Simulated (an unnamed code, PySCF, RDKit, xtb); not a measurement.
# GeCF2: from the formula to a structure, part 2 of 2

Task: start from the formula GeCF2, draw up candidate structures, narrow them down in stages, and characterise the one that lies lowest at 298.15 K.

xtb, the unnamed code and PySCF; isolated molecules.

## (13) Frequencies after a tight-binding relaxation (GFN2-xTB)

Input file start.xyz:

```xyz
4
c680a
C     -1.652679     0.552065     0.708867
F     -1.340118     0.871032    -0.549579
F     -1.848722    -0.765665     0.799724
Ge    -1.794291     1.766712     2.128381
```

Launch:

```console
$ xtb start.xyz --gfn 2 --ohess tight
```

The program printed (excerpt; [...] marks lines left out):

```text
* xtb version 6.7.1
[...]
          :  # basis functions                  22          :
[...]
          :  # electrons                        22          :
[...]
          :  Hamiltonian                  GFN2-xTB          :
[...]
          :  net charge                          0          :
          :  unpaired electrons                  0          :
[...]
   *** convergence criteria satisfied after 13 iterations ***
[...]
   *** GEOMETRY OPTIMIZATION CONVERGED AFTER 5 ITERATIONS ***
[...]
   *** convergence criteria satisfied after 3 iterations ***
[...]
         ::                     SUMMARY                     ::
         :::::::::::::::::::::::::::::::::::::::::::::::::::::
         :: total energy             -13.473803188773 Eh    ::
         :: gradient norm              0.000268673861 Eh/a0 ::
         :: HOMO-LUMO gap              1.303172994526 eV    ::
         ::.................................................::
         :: SCC energy               -13.510099642290 Eh    ::
         :: -> isotropic ES            0.010703458384 Eh    ::
         :: -> anisotropic ES          0.001079240164 Eh    ::
         :: -> anisotropic XC         -0.008245910372 Eh    ::
         :: -> dispersion             -0.001797235820 Eh    ::
         :: repulsion energy           0.036296453517 Eh    ::
         :: add. restraining           0.000000000000 Eh    ::
         :: total charge              -0.000000000000 e     ::
         :::::::::::::::::::::::::::::::::::::::::::::::::::::
[...]
        11        2.0000           -0.3655358              -9.9467 (HOMO)
        12                         -0.3176451              -8.6436 (LUMO)
[...]
     #   Z          covCN         q      C6AA      α(0)
     1   6          2.467     0.155    24.887     8.143
Molecule has the following symmetry elements: (C2) 2*(sigma)
It seems to be the C2v point group
     2   9          0.789    -0.200    11.230     3.959
     3   9          0.789    -0.200    11.230     3.959
     4  32          0.909     0.244   281.421    35.879
[...]
          | TOTAL ENERGY              -13.473803188773 Eh   |
          | TOTAL ENTHALPY            -13.460041354290 Eh   |
          | TOTAL FREE ENERGY         -13.494026904870 Eh   |
          | GRADIENT NORM               0.000268730925 Eh/α |
[...]
```

## (14) Electronic excitations (TD-CAM-B3LYP/def2-SVPD)

An in-house driver calls PySCF's response routines at TD-CAM-B3LYP/def2-SVPD; it has no typed input.

The program printed:

```text
coarse grid: 23200 points
cycle   1  E = -2314.2599618760  dE = -2.220e-01  |g| = 6.517e-01  |ddm| = 2.243e+00
cycle   2  E = -2314.2293688280  dE =  3.059e-02  |g| = 8.233e-01  |ddm| = 1.011e+00
cycle   3  E = -2314.3308515714  dE = -1.015e-01  |g| = 6.824e-02  |ddm| = 5.349e-01
cycle   4  E = -2314.3314843801  dE = -6.328e-04  |g| = 2.829e-02  |ddm| = 8.006e-02
cycle   5  E = -2314.3315849716  dE = -1.006e-04  |g| = 6.181e-03  |ddm| = 2.575e-02
cycle   6  E = -2314.3315928308  dE = -7.859e-06  |g| = 4.157e-03  |ddm| = 1.223e-02
cycle   7  E = -2314.3315979588  dE = -5.128e-06  |g| = 3.362e-04  |ddm| = 5.336e-03
final grid: 47456 points
cycle   8  E = -2314.3315568826  dE = -1.313e-07  |g| = 2.611e-04  |ddm| = 1.698e-03
cycle   9  E = -2314.3315568882  dE = -5.669e-09  |g| = 2.957e-04  |ddm| = 8.077e-04
cycle  10  E = -2314.3315569142  dE = -2.594e-08  |g| = 7.293e-05  |ddm| = 3.427e-04
cycle  11  E = -2314.3315569164  dE = -2.285e-09  |g| = 3.347e-05  |ddm| = 1.855e-04
cycle  12  E = -2314.3315569168  dE = -3.529e-10  |g| = 5.194e-06  |ddm| = 9.137e-05
converged SCF energy = -2314.3315569168

Static polarisability (au): isotropic 49.598, principal 39.563 40.801 68.429

Singlet excitations
state   eV       nm        f      main configurations
  1   0.8484   1461.4   0.00000   H->L 0.99
  2   4.1137    301.4   0.02782   H-1->L 0.99
  3   4.6900    264.4   0.24044   H->L+1 0.95
  4   5.3793    230.5   0.07839   H->L+2 0.93
  5   5.8104    213.4   0.00331   H->L+3 0.85, H->L+4 0.10
  6   6.2889    197.1   0.06795   H-1->L+1 0.88
  7   6.8655    180.6   0.00271   H->L+4 0.83, H->L+3 0.10
  8   7.0548    175.7   0.00000   H->L+5 0.90

Triplet excitations (Tamm-Dancoff, eV): 0.3700 1.8706 2.8126
```

The roots found:

| excited state | energy (eV) | strength |
| --- | --- | --- |
| 1 | 0.848 | 0.0000 |
| 2 | 4.114 | 0.0278 |
| 3 | 4.690 | 0.2404 |
| 4 | 5.379 | 0.0784 |
| 5 | 5.810 | 0.0033 |
| 6 | 6.289 | 0.0679 |
| 7 | 6.865 | 0.0027 |
| 8 | 7.055 | 0.0000 |

## (15) NMR shieldings (GIAO PBE0/pcSseg-1)

An in-house driver calls PySCF's response routines at GIAO PBE0/pcSseg-1; it has no typed input.

The program printed:

```text
coarse grid: 23200 points
cycle   1  E = -2313.8844977689  dE = -2.464e-01  |g| = 9.597e-01  |ddm| = 2.098e+00
cycle   2  E = -2313.7885915912  dE =  9.591e-02  |g| = 1.192e+00  |ddm| = 1.059e+00
cycle   3  E = -2313.9611306594  dE = -1.725e-01  |g| = 2.038e-01  |ddm| = 7.424e-01
cycle   4  E = -2313.9669828439  dE = -5.852e-03  |g| = 7.189e-02  |ddm| = 1.969e-01
cycle   5  E = -2313.9678573038  dE = -8.745e-04  |g| = 4.277e-02  |ddm| = 1.076e-01
cycle   6  E = -2313.9683718291  dE = -5.145e-04  |g| = 3.385e-03  |ddm| = 4.190e-02
cycle   7  E = -2313.9683730625  dE = -1.233e-06  |g| = 7.856e-04  |ddm| = 2.872e-03
final grid: 47456 points
cycle   8  E = -2313.9683451878  dE =  7.547e-07  |g| = 1.751e-03  |ddm| = 2.877e-03
cycle   9  E = -2313.9683410597  dE =  4.128e-06  |g| = 4.063e-03  |ddm| = 6.233e-03
cycle  10  E = -2313.9683461759  dE = -5.116e-06  |g| = 8.753e-05  |ddm| = 4.222e-03
cycle  11  E = -2313.9683461775  dE = -1.593e-09  |g| = 2.888e-05  |ddm| = 7.550e-05
cycle  12  E = -2313.9683461776  dE = -1.382e-10  |g| = 3.702e-06  |ddm| = 1.640e-05
converged SCF energy = -2313.9683461776

GIAO shielding tensors (ppm)
atom      isotropic    diamagn.    paramagn.     s11        s22        s33       span
  0 C     -173.443     246.710    -420.153   -327.869   -256.505     64.046    391.915
  1 F      196.968     474.203    -277.235   -347.798    287.583    651.118    998.916
  2 F      196.807     473.523    -276.716   -347.792    287.539    650.674    998.466
  3 Ge   -3274.956    2754.674   -6029.630 -11215.198    153.934   1236.397  12451.595
```

Isotropic shieldings, averaged over atoms that the bond graph makes equivalent (absolute, not shifts):

| atoms | shielding (ppm) |
| --- | --- |
| C1 | -173.4 |
| F2, F3 | 196.9 |
| Ge4 | -3275.0 |

## (16) The cation at the same geometry (PBE0/def2-TZVPD)

Input file input.yaml:

```yaml
basis:
  gaussian: {orbitals: def2-TZVPD}
crystal:
  periodic: [false, false, false]
  atoms:
    - symbol: C
      position_ang: [-1.652679, 0.552065, 0.708867]
    - symbol: F
      position_ang: [-1.340118, 0.871032, -0.549579]
    - symbol: F
      position_ang: [-1.848722, -0.765665, 0.799724]
    - symbol: Ge
      position_ang: [-1.794291, 1.766712, 2.128381]
total_charge: 1
magnetization: {spin_polarized: true, initial_magnetization: 1}
hamiltonian: {xc: pbe0}
```

Launch:

```console
$ dft run input.yaml --threads 1 --pin off --max-ram 2610MiB --events-out events.jsonl --progress --plain --runs-dir runs
```

The program printed:

```text
Warning: RAYON_NUM_THREADS=1 ignored (pool sized by the plan → 1); use --threads N
Functional definition: PBE0
  name "PBE0"
  parameter a = 0.25
  parameter kappa = 0.804
  parameter beta = 0.06672455060314922
  exchange = (1 - a)*pbe_x(kappa = kappa, mu = beta*pi^2/3) + a*exact_x
  correlation = pbe_c(beta = beta)
994 factors; their error is unknown
mean field evaluation 1: about -62942.2524 eV, gradient 6.7e1 eV
mean field evaluation 2: about -62619.6808 eV, gradient 2.4e2 eV
mean field evaluation 4: about -62964.7272 eV, gradient 2.8e1 eV
mean field evaluation 8: about -62967.2510 eV, gradient 3.0e-1 eV
mean field evaluation 16: about -62967.5007 eV, gradient 3.8e-4 eV
mean field evaluation 32: about -62967.0946 eV, gradient 6.6e0 eV
mean field -62967.50067810 eV, -2314.0129690154 hartree, gradient 4.9e-5 eV, S^2 0.753563; 3 other end points of the search recorded, 0 dependent functions left out
reference -62967.50071052 eV, -2314.0129702067 hartree; 28, 27 occupied and 143, 144 virtual orbitals, 994 factors
Total energy: -62967.50071052 eV, -2314.0129702067 hartree
```

It took 32 s on 1 thread of Arm Neoverse V1, shared host; peak memory 0.57 GiB.

Difference from the parent: 8.17 eV.

## (17) The anion at the same geometry (PBE0/def2-TZVPD)

Input file input.yaml:

```yaml
crystal:
  periodic: [false, false, false]
  atoms:
    - {symbol: C, position_ang: [-1.652679, 0.552065, 0.708867]}
    - {symbol: F, position_ang: [-1.340118, 0.871032, -0.549579]}
    - {symbol: F, position_ang: [-1.848722, -0.765665, 0.799724]}
    - {symbol: Ge, position_ang: [-1.794291, 1.766712, 2.128381]}
basis:
  gaussian: {orbitals: def2-TZVPD}
total_charge: -1
magnetization: {spin_polarized: true, initial_magnetization: 1}
hamiltonian: {xc: pbe0}
scf: {lower_state_search: "off"}
```

Launch:

```console
$ dft run input.yaml --threads 1 --pin off --max-ram 2610MiB --events-out events.jsonl --progress --plain --runs-dir runs
```

The program printed (excerpt; [...] marks lines left out):

```text
Warning: RAYON_NUM_THREADS=1 ignored (pool sized by the plan → 1); use --threads N
Functional definition: PBE0
  name "PBE0"
[...]
994 factors; their error is unknown
[...]
mean field -62977.09608913 eV, -2314.3655938666 hartree, gradient 8.5e-6 eV, S^2 0.816484; 0 other end points of the search recorded, 0 dependent functions left out
reference -62977.09612228 eV, -2314.3655950850 hartree; 29, 28 occupied and 142, 143 virtual orbitals, 994 factors
Total energy: -62977.09612228 eV, -2314.3655950850 hartree
Checks for a lower state left out: stability, starts, cluster_reference, orbital_swaps, neighbouring_geometries, increment
```

It took 7.5 s on 1 thread of Arm Neoverse V1, shared host.

Parent less the species with the added electron: 1.43 eV.

## (18) The triplet at the same geometry (PBE0/def2-TZVPD)

Input file input.yaml:

```yaml
crystal:
  periodic: [false, false, false]
  atoms:
    - symbol: C
      position_ang: [-1.652679, 0.552065, 0.708867]
    - symbol: F
      position_ang: [-1.340118, 0.871032, -0.549579]
    - symbol: F
      position_ang: [-1.848722, -0.765665, 0.799724]
    - symbol: Ge
      position_ang: [-1.794291, 1.766712, 2.128381]
basis:
  gaussian:
    orbitals: def2-TZVPD
magnetization:
  spin_polarized: true
  initial_magnetization: 2
hamiltonian:
  xc: pbe0
```

Launch:

```console
$ dft run input.yaml --threads 1 --pin off --max-ram 2610MiB --events-out events.jsonl --progress --plain --runs-dir runs
```

The program printed:

```text
Warning: RAYON_NUM_THREADS=1 ignored (pool sized by the plan → 1); use --threads N
Functional definition: PBE0
  name "PBE0"
  parameter a = 0.25
  parameter kappa = 0.804
  parameter beta = 0.06672455060314922
  exchange = (1 - a)*pbe_x(kappa = kappa, mu = beta*pi^2/3) + a*exact_x
  correlation = pbe_c(beta = beta)
994 factors; their error is unknown
mean field evaluation 1: about -62973.7851 eV, gradient 2.0e1 eV
mean field evaluation 2: about -62972.7946 eV, gradient 2.7e1 eV
mean field evaluation 4: about -62975.1125 eV, gradient 6.3e-1 eV
mean field evaluation 8: about -62975.1158 eV, gradient 7.7e-2 eV
mean field evaluation 16: about -62975.3654 eV, gradient 3.7e-5 eV
mean field -62975.36535647 eV, -2314.3019906144 hartree, gradient 3.7e-5 eV, S^2 2.008565; 0 other end points of the search recorded, 0 dependent functions left out
reference -62975.36539369 eV, -2314.3019919824 hartree; 29, 27 occupied and 142, 144 virtual orbitals, 994 factors
Total energy: -62975.36539369 eV, -2314.3019919824 hartree
```

Run time: 11 s. Hardware: 1 thread of Arm Neoverse V1, shared host.

It lies 0.30 eV above the singlet.

## (19) Stability of the closed-shell solution (PBE0/def2-SVP)

Input file run.py:

```python
from pyscf import gto, dft

system = gto.M(
    atom='C -1.652679 0.552065 0.708867; F -1.340118 0.871032 -0.549579; F -1.848722 -0.765665 0.799724; Ge -1.794291 1.766712 2.128381',
    verbose=3,
    max_memory=1860,
    basis='def2-svp',
    charge=0,
)

myscf = dft.RKS(system, xc='pbe0')
myscf = myscf.density_fit(auxbasis='def2-universal-jkfit')
myscf.grids.level = 3
myscf.max_cycle = 100
myscf.kernel()
if not myscf.converged:
    myscf = myscf.newton().run(myscf.mo_coeff, myscf.mo_occ)

etot = myscf.e_tot
print('E = %.10f Eh' % etot)
mo_i, mo_e, stable_i, stable_e = myscf.stability(internal=True, external=True, return_status=True)
print('stable: internal', stable_i, 'external', stable_e)
```

Launch:

```console
$ OMP_NUM_THREADS=1 python run.py
```

The program printed:

```text
converged SCF energy = -2313.76122427303
E = -2313.7612242730 Eh
<class 'pyscf.df.df_jk.DFRKS'> wavefunction is stable in the internal stability analysis
<class 'pyscf.df.df_jk.DFRKS'> wavefunction is stable in the real -> complex stability analysis
<class 'pyscf.df.df_jk.DFRKS'> wavefunction has an RHF/RKS -> UHF/UKS instability
stable: internal True external False
```

The stability test flags a direction of broken symmetry, so one determinant of this kind may describe the structure poorly.

## (20) Outcome

This closing draws on all 2 parts.

| quantity | value |
| --- | --- |
| lowest structure found | F[C](F)=[Ge], singlet, C2v |
| next finalist | [F][C][Ge][F] ‡, triplet, 5.5 kcal/mol higher in G |
| share at equilibrium, among the finalists | 100.0 % |
| funnel | 20 starts, 9 minima at GFN2-xTB, 7 screening runs, 3 relaxed, 3 ranked |
| harmonic wavenumbers, lowest and highest (B3LYP/6-31G*) | 168 and 1273 cm⁻¹ |
| rotational constants, same geometry | 0.373, 0.09137, 0.07339 cm⁻¹ |
| dipole moment (PBE0/def2-TZVPD) | 1.58 D |
| HOMO energy (PBE0/def2-TZVPD) | -5.94 eV |
| LUMO energy (PBE0/def2-TZVPD) | -3.40 eV |
| HOMO–LUMO gap (PBE0/def2-TZVPD) | 2.54 eV |
| lowest excitation (TD-CAM-B3LYP/def2-SVPD) | 0.85 eV (f = 0.000) |
| strongest of the states computed, same level | 4.69 eV (f = 0.240) |
| lowest triplet excitation, same level, Tamm-Dancoff | 0.37 eV |
| vertical ionisation energy | 8.17 eV |
| vertical electron affinity | 1.43 eV |
| vertical triplet less singlet | +0.30 eV |

**Reading.** The lowest structure found is `F[C](F)=[Ge]`. Among the finalists first place is clear (5.5 kcal/mol); structures outside the list aren't covered. r2SCAN-D4/def2-SVP, B3LYP/6-31G* and MP2/def2-TZVPP already put its bonding pattern lowest among the structures in one piece; HF/def2-TZVPP favours the triplet [F][C][Ge][F] ‡. One minimum inside the window was never screened. The stability test flags a direction of broken symmetry, so one determinant of this kind may describe the structure poorly. Lowest found is not proven lowest: the search is finite, and each finalist counts with one conformer. The lowest isomer need not be the one that is made and kept in a bottle, which depends on barriers.

‡ marks the bonded skeleton alone, with all bonds drawn single: no Lewis structure was assigned that passes a check against the bond lengths.
